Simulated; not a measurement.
# Iron, omega (AlB2-type) under LDA: ground state and equation of state

Aim: take iron in the omega (AlB2-type) structure, relax it, solve it on a dense k-mesh, then scale the cell to 7 volumes from 88 to 112 % of the relaxed one and try a fit of the equation of state. The start is ferromagnetic. The k-meshes are 9×9×13 for the relaxation; 13×13×17 for the dense run; 11×11×15 for the volumes.

Program: an electronic-structure code. Level of theory: DFT LDA (PW92), plane waves (420 eV) with PAW, scalar-relativistic; the PAW data stem from PBE, with regenerated cores. These are calculated values, not measurements.

**1. The system as given**

Symmetry: P6/mmm, No. 191, hexagonal system. Conventional cell: a = 4.052 Å, b = 4.052 Å, c = 2.484 Å, α = 90.00°, β = 90.00°, γ = 120.00°. Fe (site symmetry 6/mmm) is surrounded by 14 Fe at 2.48 to 2.65 Å. Fe (site symmetry -6m2) has 11 Fe at 2.34 to 2.65 Å as nearest neighbours.

Structure file:

```cif
data_structure
_symmetry_space_group_name_H-M 'P 1'
_symmetry_Int_Tables_number 1
_cell_length_a 4.0525
_cell_length_b 4.0525
_cell_length_c 2.4842
_cell_angle_alpha 90.000
_cell_angle_beta 90.000
_cell_angle_gamma 120.000
_cell_volume 35.33
loop_
_atom_site_label
_atom_site_type_symbol
_atom_site_fract_x
_atom_site_fract_y
_atom_site_fract_z
_atom_site_occupancy
Fe1 Fe 0.00000 0.00000 0.00000 1
Fe2 Fe 0.33333 0.66667 0.50000 1
Fe3 Fe 0.66667 0.33333 0.50000 1
```

Starting moments (μB): +2.5 ×3.

**2. Relaxing cell and atoms**

input.yaml reads:

```yaml
crystal:
  lattice:
    - [4.052459318, 0.0, 0.0]
    - [-2.026229659, 3.5095327172, 0.0]
    - [0.0, 0.0, 2.4841575619]
  atoms:
    - { symbol: Fe, position: [0.0, 0.0, 0.0], spin: 2.5 }
    - { symbol: Fe, position: [0.3333333333, 0.6666666667, 0.5], spin: 2.5 }
    - { symbol: Fe, position: [0.6666666667, 0.3333333333, 0.5], spin: 2.5 }
hamiltonian:
  xc: lda
  pseudopotentials:
    kind: paw
    paw:
      Fe: "pseudopotentials/Fe.paw"
basis:
  ecutwfc: 420
  fft_grid_basis: typed
kpoints:
  mp_grid: { grid: [9, 9, 13], shift: [0, 0, 0] }
magnetization:
  spin_polarized: true
scf:
  occupations: { method: fermi_dirac, width: 0.05 }
relax:
  max_steps: 60
  f_tol: 0.01
  cell: {}
```

Command:

```sh
$ dft run input.yaml --threads 2 --pin off --max-ram 5120MiB --backend cpu --events-out ev --progress --plain --runs-dir out
```

The program printed:

```text
Warning: <dir> the record states the generating functional pbe (its physics header spells it `PBE`), which answers neither for hamiltonian.xc's functional nor for the lda family's — results may be inconsistent (PPs are generated against a specific XC)
Warning: RAYON_NUM_THREADS=2 ignored (pool sized by the plan → 2); use --threads N
Engine: dft, aarch64-unknown-linux-gnu
Pseudopotentials: kind: paw
Pseudopotential: Fe, paw, valence charge 16, recommended cutoff 420 eV (normal), <dir>
Functional definition: SPW92
  exchange = slater_x
  correlation = pw_c
Crystal: 3 atoms, lattice volume = 35.330 Å³
Basis set: ecut = 420 eV, 681 PW (Γ)
Bands: 34, of which v1, the nominal top of the filled ones, is band 24 counted from 1 (23 counted from 0)
Symmetry: 24 space group operations
Space group: P6/mmm (ITA 191), of the structure as read, at distance tolerance 3.3e-5 Å
Magnetic group: BNS 191.233 (UNI 1463), of the structure as read, at distance tolerance 3.3e-5 Å
k-points: 84 of 1053
Non-local potential: Fe, projectors of the file, l = 0: 3, l = 1: 2, l = 2: 3, l = 3: 1
PAW form: soft (Blöchl's): semilocal exchange-correlation on the pseudo side does not see the compensation charge
PAW frozen core: Fe, regenerated for the run's functional, and the local potential with it (the file was generated under x = pbe(κ = 0.804, μ = 0.2195149727645171), c = pbe(β = 0.06672455060314922))
PAW one-centre angular grid: Fe, 590 points (default); XC on 64 Gauss nodes
Initial density: superposition of atomic densities (chi_scale 0.1, normalization cell)
Starting moments: Σ|m| = 7.5 μB on 3 of 3 sites
Initial wavefunctions: pseudopotential atomic-orbital guess
Functional: x = slater, c = lda
SCF iter   1: F=—  HF=-13258.652810 eV  |F-HF|=—  |Δ(HF+E_count)|=         —  Δρ=7.26e-2 (↑6.78e-2 ↓7.26e-2)  dr2=4.01e0  dr2_m=1.68e-1  M=6.662 μB ∫|m|=6.719 μB  β_m=0.30  ethr=3.10e-3  ⟨swp⟩=5.5  Hψ=19375  notcnv=0  defer=14
Mixer restart at iter 1: flushing history
preconditioner: auto → none  [metal: Δε(μ)=0.003 eV  Ē_g=7.890 eV  σ=0.050 eV  W_gap=0.01  n_scr=8 (ndim 8)  ℏωp=30.6 eV  f_vac=0.000  D(μ)=7.51/eV (n_scr^D=148)  sad-step TF]
SCF iter   2: F=—  HF=-13257.293217 eV  |F-HF|=—  |Δ(HF+E_count)|=    1.36e0  Δρ=3.86e-2 (↑1.35e-2 ↓3.86e-2)  dr2=4.43e-1  dr2_m=1.30e-1  M=6.886 μB ∫|m|=6.953 μB  β_m=0.37  ethr=3.10e-3  ⟨swp⟩=2.8  Hψ=10060  notcnv=0  defer=430
SCF iter   3: F=—  HF=-13257.893662 eV  |F-HF|=—  |Δ(HF+E_count)|=   6.00e-1  Δρ=1.81e-2 (↑1.81e-2 ↓1.42e-2)  dr2=1.62e-2  dr2_m=7.69e-2  M=6.962 μB ∫|m|=7.048 μB  β_m=0.63  ethr=9.23e-4  ⟨swp⟩=2.2  Hψ=7798  notcnv=0  defer=431
SCF iter   4: F=—  HF=-13258.661481 eV  |F-HF|=—  |Δ(HF+E_count)|=         —  Δρ=2.18e-2 (↑1.22e-2 ↓2.18e-2)  dr2=1.28e-1  dr2_m=6.89e-2  M=6.866 μB ∫|m|=6.971 μB  β_m=0.63  ethr=3.37e-5  ⟨swp⟩=3.0  Hψ=12064  notcnv=0  defer=434
Mixer restart at iter 4: flushing history
SCF iter   5: F=—  HF=-13258.964359 eV  |F-HF|=—  |Δ(HF+E_count)|=   3.03e-1  Δρ=6.82e-2 (↑6.82e-2 ↓3.46e-2)  dr2=6.55e-1  dr2_m=7.67e-1  M=5.751 μB ∫|m|=5.874 μB  β_m=0.31  ethr=3.37e-5  ⟨swp⟩=3.2  Hψ=13568  notcnv=0  defer=428  recentre
SCF iter   6: F=—  HF=-13258.733945 eV  |F-HF|=—  |Δ(HF+E_count)|=   2.30e-1  Δρ=2.02e-2 (↑1.00e-2 ↓2.02e-2)  dr2=4.64e-2  dr2_m=7.23e-2  M=6.576 μB ∫|m|=6.684 μB  β_m=0.65  ethr=3.37e-5  ⟨swp⟩=3.0  Hψ=12752  notcnv=0  defer=434
SCF iter   7: F=—  HF=-13258.831401 eV  |F-HF|=—  |Δ(HF+E_count)|=   9.75e-2  Δρ=3.27e-2 (↑3.27e-2 ↓1.80e-2)  dr2=2.42e-1  dr2_m=1.65e-1  M=6.068 μB ∫|m|=6.186 μB  β_m=0.13  ethr=3.37e-5  ⟨swp⟩=3.0  Hψ=12562  notcnv=0  defer=434  recentre
SCF iter   8: F=—  HF=-13258.745598 eV  |F-HF|=—  |Δ(HF+E_count)|=   8.58e-2  Δρ=1.56e-2 (↑1.34e-2 ↓1.56e-2)  dr2=1.17e-2  dr2_m=6.48e-2  M=6.459 μB ∫|m|=6.568 μB  β_m=0.17  ethr=3.37e-5  ⟨swp⟩=2.8  Hψ=11948  notcnv=0  defer=434
SCF iter   9: F=—  HF=-13258.797885 eV  |F-HF|=—  |Δ(HF+E_count)|=   5.23e-2  Δρ=6.83e-3 (↑4.51e-3 ↓6.83e-3)  dr2=2.74e-3  dr2_m=9.92e-3  M=6.185 μB ∫|m|=6.303 μB  β_m=0.31  ethr=2.43e-5  ⟨swp⟩=2.1  Hψ=10290  notcnv=0  defer=436
SCF iter  10: F=—  HF=-13258.790819 eV  |F-HF|=—  |Δ(HF+E_count)|=   7.07e-3  Δρ=1.27e-2 (↑1.27e-2 ↓1.12e-2)  dr2=4.07e-3  dr2_m=4.45e-2  M=5.796 μB ∫|m|=5.913 μB  β_m=0.52  ethr=5.70e-6  ⟨swp⟩=2.0  Hψ=10588  notcnv=0  defer=436  recentre
SCF iter  11: F=-13258.791453 eV  HF=-13258.799261 eV  |F-HF|=7.81e-3  |Δ(HF+E_count)|=   8.44e-3  Δρ=7.86e-3 (↑7.86e-3 ↓5.19e-3)  dr2=7.71e-3  dr2_m=1.17e-2  M=6.064 μB ∫|m|=6.178 μB  β_m=0.46  ethr=5.70e-6  ⟨swp⟩=2.0  Hψ=9681  notcnv=0  defer=438
SCF iter  12: F=-13258.796661 eV  HF=-13258.797070 eV  |F-HF|=4.09e-4  |Δ(HF+E_count)|=   2.19e-3  Δρ=2.20e-3 (↑2.20e-3 ↓1.51e-3)  dr2=5.50e-4  dr2_m=9.56e-4  M=5.989 μB ∫|m|=6.104 μB  β_m=0.56  ethr=5.70e-6  ⟨swp⟩=2.1  Hψ=8920  notcnv=0  defer=438
SCF iter  13: F=-13258.797110 eV  HF=-13258.797203 eV  |F-HF|=9.34e-5  |Δ(HF+E_count)|=   1.33e-4  Δρ=1.73e-3 (↑1.73e-3 ↓1.31e-3)  dr2=4.76e-5  dr2_m=7.37e-4  M=5.950 μB ∫|m|=6.064 μB  β_m=0.78  ethr=1.15e-6  ⟨swp⟩=2.2  Hψ=8627  notcnv=0  defer=438
SCF iter  14: F=-13258.797110 eV  HF=-13258.797144 eV  |F-HF|=3.40e-5  |Δ(HF+E_count)|=   5.87e-5  Δρ=3.03e-4 (↑2.50e-4 ↓3.03e-4)  dr2=4.14e-5  dr2_m=9.91e-6  M=5.898 μB ∫|m|=6.012 μB  β_m=0.71  ethr=9.92e-8  ⟨swp⟩=2.0  Hψ=8894  notcnv=0  defer=438
SCF iter  15: F=-13258.797119 eV  HF=-13258.797175 eV  |F-HF|=5.60e-5  |Δ(HF+E_count)|=   3.04e-5  Δρ=9.67e-4 (↑9.67e-4 ↓5.69e-4)  dr2=4.36e-5  dr2_m=1.88e-4  M=5.927 μB ∫|m|=6.041 μB  β_m=0.52  ethr=8.63e-8  ⟨swp⟩=2.0  Hψ=8829  notcnv=0  defer=438  recentre
SCF iter  16: F=-13258.797144 eV  HF=-13258.797147 eV  |F-HF|=2.61e-6  |Δ(HF+E_count)|=   2.81e-5  Δρ=1.19e-4 (↑9.04e-5 ↓1.19e-4)  dr2=2.14e-6  dr2_m=3.00e-6  M=5.921 μB ∫|m|=6.035 μB  β_m=0.54  ethr=8.63e-8  ⟨swp⟩=2.4  Hψ=8603  notcnv=0  defer=438
SCF iter  17: F=-13258.797146 eV  HF=-13258.797147 eV  |F-HF|=3.38e-7  |Δ(HF+E_count)|=   1.18e-7  Δρ=7.67e-5 (↑7.67e-5 ↓6.98e-5)  dr2=2.44e-7  dr2_m=1.69e-6  M=5.925 μB ∫|m|=6.039 μB  β_m=0.49  ethr=4.45e-9  ⟨swp⟩=2.2  Hψ=7611  notcnv=0  defer=438
SCF iter  18: F=-13258.797146 eV  HF=-13258.797146 eV  |F-HF|=4.62e-8  |Δ(HF+E_count)|=   1.99e-7  Δρ=1.28e-5 (↑8.41e-6 ↓1.28e-5)  dr2=1.26e-7  dr2_m=7.47e-9  M=5.927 μB ∫|m|=6.041 μB  β_m=0.75  ethr=5.09e-10  ⟨swp⟩=2.1  Hψ=8238  notcnv=0  defer=438
SCF iter  19: F=-13258.797146 eV  HF=-13258.797146 eV  |F-HF|=3.33e-9  |Δ(HF+E_count)|=   2.58e-8  Δρ=5.15e-6 (↑3.38e-6 ↓5.15e-6)  dr2=2.17e-8  dr2_m=8.78e-10  M=5.927 μB ∫|m|=6.041 μB  β_m=0.87  ethr=2.63e-10  ⟨swp⟩=1.1  Hψ=5757  notcnv=0  defer=438
SCF iter  20: F=-13258.797146 eV  HF=-13258.797146 eV  |F-HF|=1.09e-8  |Δ(HF+E_count)|=   1.13e-8  Δρ=3.51e-6 (↑2.85e-6 ↓3.51e-6)  dr2=1.17e-8  dr2_m=5.81e-10  M=5.926 μB ∫|m|=6.040 μB  ethr=4.53e-11  ⟨swp⟩=2.0  Hψ=16956  notcnv=0
at 1 of the mixer's solves, the last at iteration 10, it left a direction of its history that read negative out of its fit and stepped the other way along it
SCF 1 converged in 20 iterations: F = -13258.797146 eV  dr2 = 1.17e-8
relax step   1: F+E_penalty+E_count = -13258.79714647 eV  Δ(F+E_penalty+E_count) = +0.000e0 eV  max|allowed force component| = 3.701e-17 eV/Å  Δτ_max = 0.0000 Å  P = -21.090 GPa  Ω = 35.330 Å³  (20 SCF iters, dr2 threshold 1.00e-7 eV, accepted)
[... from here on, the SCF cycles and remarks between the steps are left out ...]
relax step   2: F+E_penalty+E_count = -13259.46792749 eV  Δ(F+E_penalty+E_count) = -6.708e-1 eV  max|allowed force component| = 7.401e-17 eV/Å  Δτ_max = 0.0000 Å  P = -20.191 GPa  Ω = 32.774 Å³  energy of the carried Pulay correction = +2.886e-3 eV  (12 SCF iters, dr2 threshold 3.00e-7 eV, accepted)
relax step   3: F+E_penalty+E_count = -13259.63112754 eV  Δ(F+E_penalty+E_count) = -1.632e-1 eV  max|allowed force component| = 3.701e-17 eV/Å  Δτ_max = 0.0000 Å  P = +14.070 GPa  Ω = 28.211 Å³  energy of the carried Pulay correction = +8.503e-3 eV  (12 SCF iters, dr2 threshold 3.00e-7 eV, accepted)
relax step   4: F+E_penalty+E_count = -13259.72331448 eV  Δ(F+E_penalty+E_count) = -9.219e-2 eV  max|allowed force component| = 2.220e-16 eV/Å  Δτ_max = 0.0000 Å  P = -2.156 GPa  Ω = 29.753 Å³  energy of the carried Pulay correction = +6.482e-3 eV  (12 SCF iters, dr2 threshold 3.00e-7 eV, accepted)
relax step   5: F+E_penalty+E_count = -13259.74446482 eV  Δ(F+E_penalty+E_count) = -2.115e-2 eV  max|allowed force component| = 3.701e-17 eV/Å  Δτ_max = 0.0000 Å  P = -1.417 GPa  Ω = 29.556 Å³  energy of the carried Pulay correction = +6.703e-3 eV  (13 SCF iters, dr2 threshold 3.00e-7 eV, accepted)
relax step   6: F+E_penalty+E_count = -13259.75187485 eV  Δ(F+E_penalty+E_count) = -7.410e-3 eV  max|allowed force component| = 2.405e-16 eV/Å  Δτ_max = 0.0000 Å  P = +1.447 GPa  Ω = 29.224 Å³  energy of the carried Pulay correction = +7.086e-3 eV  (11 SCF iters, dr2 threshold 3.00e-7 eV, accepted)
relax step   7: F+E_penalty+E_count = -13259.75299250 eV  Δ(F+E_penalty+E_count) = -1.118e-3 eV  max|allowed force component| = 1.480e-16 eV/Å  Δτ_max = 0.0000 Å  P = -0.373 GPa  Ω = 29.405 Å³  energy of the carried Pulay correction = +6.867e-3 eV  (12 SCF iters, dr2 threshold 3.00e-7 eV, accepted)
relax step   8: F+E_penalty+E_count = -13259.75316210 eV  Δ(F+E_penalty+E_count) = -1.696e-4 eV  max|allowed force component| = 1.850e-16 eV/Å  Δτ_max = 0.0000 Å  P = +0.011 GPa  Ω = 29.365 Å³  energy of the carried Pulay correction = +6.915e-3 eV  (11 SCF iters, dr2 threshold 3.00e-7 eV, accepted)
relax step   9: F+E_penalty+E_count = -13259.74925736 eV  Δ(F+E_penalty+E_count) = +3.905e-3 eV  max|allowed force component| = 1.295e-16 eV/Å  Δτ_max = 0.0000 Å  P = -0.105 GPa  Ω = 29.365 Å³  stress off target by 1.35e-1 GPa  SCF on the basis re-selected at this cell (its energy is not comparable with the rows above)  (13 SCF iters)
relax step  10: F+E_penalty+E_count = -13259.74928004 eV  Δ(F+E_penalty+E_count) = -2.268e-5 eV  max|allowed force component| = 1.480e-16 eV/Å  Δτ_max = 0.0000 Å  P = +0.001 GPa  Ω = 29.354 Å³  energy of the carried Pulay correction = +1.907e-5 eV  (10 SCF iters, dr2 threshold 4.53e-8 eV, accepted)
relax step  11: F+E_penalty+E_count = -13259.74925583 eV  Δ(F+E_penalty+E_count) = +2.421e-5 eV  max|allowed force component| = 1.850e-16 eV/Å  Δτ_max = 0.0000 Å  P = +0.000 GPa  Ω = 29.354 Å³  stress off target by 2.48e-4 GPa  SCF on the basis re-selected at this cell (its energy is not comparable with the rows above)  (9 SCF iters)
basis re-selected at this cell: Δ(F+E_penalty+E_count) = +2.421e-5 eV, ΔP = -0.001 GPa vs the last step (what re-selecting the basis moved, of the pressure what is left beyond the Pulay correction that the steps carried, after the strain that the cell walked since its last selection, with what the two solves' SCF thresholds leave and, on support functions, any second-order correction that the steps lacked; it is no measure of the basis error at this ecutwfc). This SCF's stress stands 2.48e-4 GPa from its target on what of the cell is left free (relax.cell.stress_tol is 5.00e-2 GPa) and its largest allowed force component is 1.85e-16 eV/Å (relax.f_tol is 1.00e-2 eV/Å): within both
an SCF from ferrimagnetic starting moments (-2.50, -2.50, 2.50 Bohr magnetons, atom by atom) was not made, so that it is not known whether that order lies lower: the deck asks for what bars it, or types moments that do (magnetization.spin_polarized, in the input reference, names some of the keys), or the run goes by scf.lower_state_search: light, the default, which as a rule tries one only behind a close that has lost an order of both signs, or on which an open d or half-filled 4f shell of a PAW file has lost a moment that was set nearer to Hund's than to what is left; or, under a Hubbard U, one that names an f shell that the input leaves bare beside given moments, or a larger moment for a shell of low spin that is given one. standard, with a start from the atoms, tries one behind each close (in a relaxation, ahead of its steps or at their end). To set out from that order, type those moments (crystal.atoms[].spin; where shells were raised to Hund's moment, beside crystal.symmetry.detect: false) under scf.lower_state_search: light. The bands of the close that named these starting moments, or of the one ahead of a search that led to it (under cold or Methfessel-Paxton smearing those of the Gaussian ahead of it) read a cost of +22.58 meV for the turn to them, carried on from a small turn (+22.58 by the pairs of d shells alone)
SCF converged after 9 iterations
Magnetization: 0.8230 μB (24.4115 up, 23.5885 down)
Absolute magnetization: 1.6106 μB (∫|ρ↑−ρ↓|, with the PAW one-centre terms)
Spin contamination: 0.1381 ħ² per cell (⟨S²⟩ above its minimum at these occupations)
Per-site moments (μB) at R_I (Å): [(-0.37452270602787613, 0.9797208787551293), (0.5770793857555641, 0.8996957902971144), (0.5770793857555645, 0.8996957902971144)]
Free energy (F): -13259.749256 eV
Harris-Foulkes:  -13259.749256 eV  (|F-HF|=2.18e-11)
Internal energy: -13259.715199 eV  (E = F + TS)
E sigma→0 (E₀):  -13259.732228 eV
Entropy (-TS):   -0.034056 eV (-11.352 meV/atom)
Fermi energy:    21.890957 eV
--- Per-component energies (eV) ---
  E_band       = -489.870774
  E_kinetic    = 1072.806926
  E_local      = -5668.929673  (includes V_loc(G=0)·N_el)
  E_nonlocal   = 654.120392
  E_hartree    = 2401.461415
  E_xc         = -358.276257
  E_vxc        = -463.788404  (∫ρ·V_xc dr)
  E_paw        = -3910.644705  (= ΣΔE_a)
  E_vpaw       = -887.005406  (= ΣTr[D̂ρ^β])
  E_aug_tail   = 0.002565  (compensation charges beyond the density's cutoff)
  E_ewald      = -7451.460471
  E_core_change = 1.204607  (= ΣΔE_core)
  E_smearing   = -0.034056  (= −TS)
  E_closure    = -0.000000  (closes the sum)
  Σ components = -13259.749256   (vs F -13259.749256, Δ=0.00e0)
--- Forces (eV/Å), atoms counted from 1 ---
  atom   1  Fe     0.00000000     0.00000000     0.00000000
  atom   2  Fe    -0.00000000     0.00000000    -0.00000000
  atom   3  Fe     0.00000000    -0.00000000     0.00000000
  max |Σ_I F_I| component: 3.70e-17 eV/Å
--- Stress (GPa, compression-positive) ---
        0.000167      -0.000000       0.000000
       -0.000000       0.000167       0.000000
        0.000000       0.000000       0.000248
  P = ⅓ Tr σ = 0.0002 GPa (0.002 kbar)
--- Relaxed structure (9 steps of the walk, 9 accepted, 2 SCFs on fresh bases) ---
  F+E_penalty+E_count = -13259.74925583 eV   max|allowed force component| = 1.850e-16 eV/Å   (the final SCF, on the basis selected at the relaxed cell)
  cell:  # Å, volume = 29.3544 Å³
    - [3.7777425943040885, 3.2581017016300866e-34, 0.0]
    - [-1.8888712971520443, 3.2716210556258707, 0.0]
    - [0.0, 0.0, 2.3750809181942527]
  atoms:
    - { symbol: Fe, position: [6.097456079965844e-36, 1.2194912159931685e-35, 0.0] }
    - { symbol: Fe, position: [0.3333333333333333, 0.6666666666666666, 0.5] }
    - { symbol: Fe, position: [0.6666666666666666, 0.3333333333333333, 0.5] }
```

Run time: 74 s. Hardware: 2 threads of Arm Neoverse V2, shared host; peak memory 0.42 GiB.

The steps of the relaxation:

```csv
step,energy change (meV/atom),largest force (eV/Å),pressure (GPa),volume (Å³/atom)
1,0.00,0.0000,-21.09,11.777
2,-223.59,0.0000,-20.19,10.925
3,-277.99,0.0000,14.07,9.404
4,-308.72,0.0000,-2.16,9.918
5,-315.77,0.0000,-1.42,9.852
6,-318.24,0.0000,1.45,9.741
7,-318.62,0.0000,-0.37,9.802
8,-318.67,0.0000,0.01,9.788
9,-317.37,0.0000,-0.10,9.788
10,-317.38,0.0000,0.00,9.785
11,-317.37,0.0000,0.00,9.785
```

Steps that repeat a cell are solved on a basis chosen anew, so their changes of energy are no gain of the relaxation.

The cell of the run, before and after:

|  | before | after | change |
| --- | --- | --- | --- |
| a (Å) | 4.052 | 3.778 | -6.8 % |
| b (Å) | 4.052 | 3.778 | -6.8 % |
| c (Å) | 2.484 | 2.375 | -4.4 % |
| volume (Å³/atom) | 11.777 | 9.785 | -16.9 % |
| shortest distance (Å) | 2.340 | 2.181 | -6.8 % |
| space group (spins left aside) | P6/mmm | P6/mmm | same |

**3. Dense single point**

input.yaml reads:

```yaml
crystal:
  lattice:
    - [3.7777425943, 0.0, 0.0]
    - [-1.8888712972, 3.2716210556, 0.0]
    - [0.0, 0.0, 2.3750809182]
  atoms:
    - { symbol: Fe, position: [0.0, 0.0, 0.0], spin: -0.375 }
    - { symbol: Fe, position: [0.3333333333, 0.6666666667, 0.5], spin: 0.577 }
    - { symbol: Fe, position: [0.6666666667, 0.3333333333, 0.5], spin: 0.577 }
hamiltonian:
  xc: lda
  pseudopotentials:
    kind: paw
    paw:
      Fe: "pseudopotentials/Fe.paw"
basis:
  ecutwfc: 420
  fft_grid_basis: typed
kpoints:
  mp_grid: { grid: [13, 13, 17], shift: [0, 0, 0] }
magnetization:
  spin_polarized: true
scf:
  occupations: { method: fermi_dirac, width: 0.05 }
```

Command:

```sh
$ dft run input.yaml --threads 2 --pin off --max-ram 5120MiB --backend cpu --events-out ev --progress --plain --runs-dir out
```

The program printed, shortened:

```text
Warning: <dir> the record states the generating functional pbe (its physics header spells it `PBE`), which answers neither for hamiltonian.xc's functional nor for the lda family's — results may be inconsistent (PPs are generated against a specific XC)
Warning: RAYON_NUM_THREADS=2 ignored (pool sized by the plan → 2); use --threads N
[...]
[... 3 set-up lines as earlier in the session ...]
[...]
Crystal: 3 atoms, lattice volume = 29.354 Å³
Basis set: ecut = 420 eV, 559 PW (Γ)
[...]
SCF converged after 17 iterations
Magnetization: 0.8140 μB (24.4070 up, 23.5930 down)
Absolute magnetization: 1.4356 μB (∫|ρ↑−ρ↓|, with the PAW one-centre terms)
Spin contamination: 0.1063 ħ² per cell (⟨S²⟩ above its minimum at these occupations)
Per-site moments (μB) at R_I (Å): [(-0.29422253383862196, 0.9797208787575), (0.5342962588289213, 0.8996957902930702), (0.5342962588289217, 0.8996957902930702)]
Free energy (F): -13259.746476 eV
[...]
E sigma→0 (E₀):  -13259.727450 eV
Entropy (-TS):   -0.038052 eV (-12.684 meV/atom)
Fermi energy:    21.885286 eV
[...]
```

Wall time 15 s (2 threads of Arm Neoverse V2, shared host); peak memory 0.54 GiB.

(Part 1 of 3 ends here.)
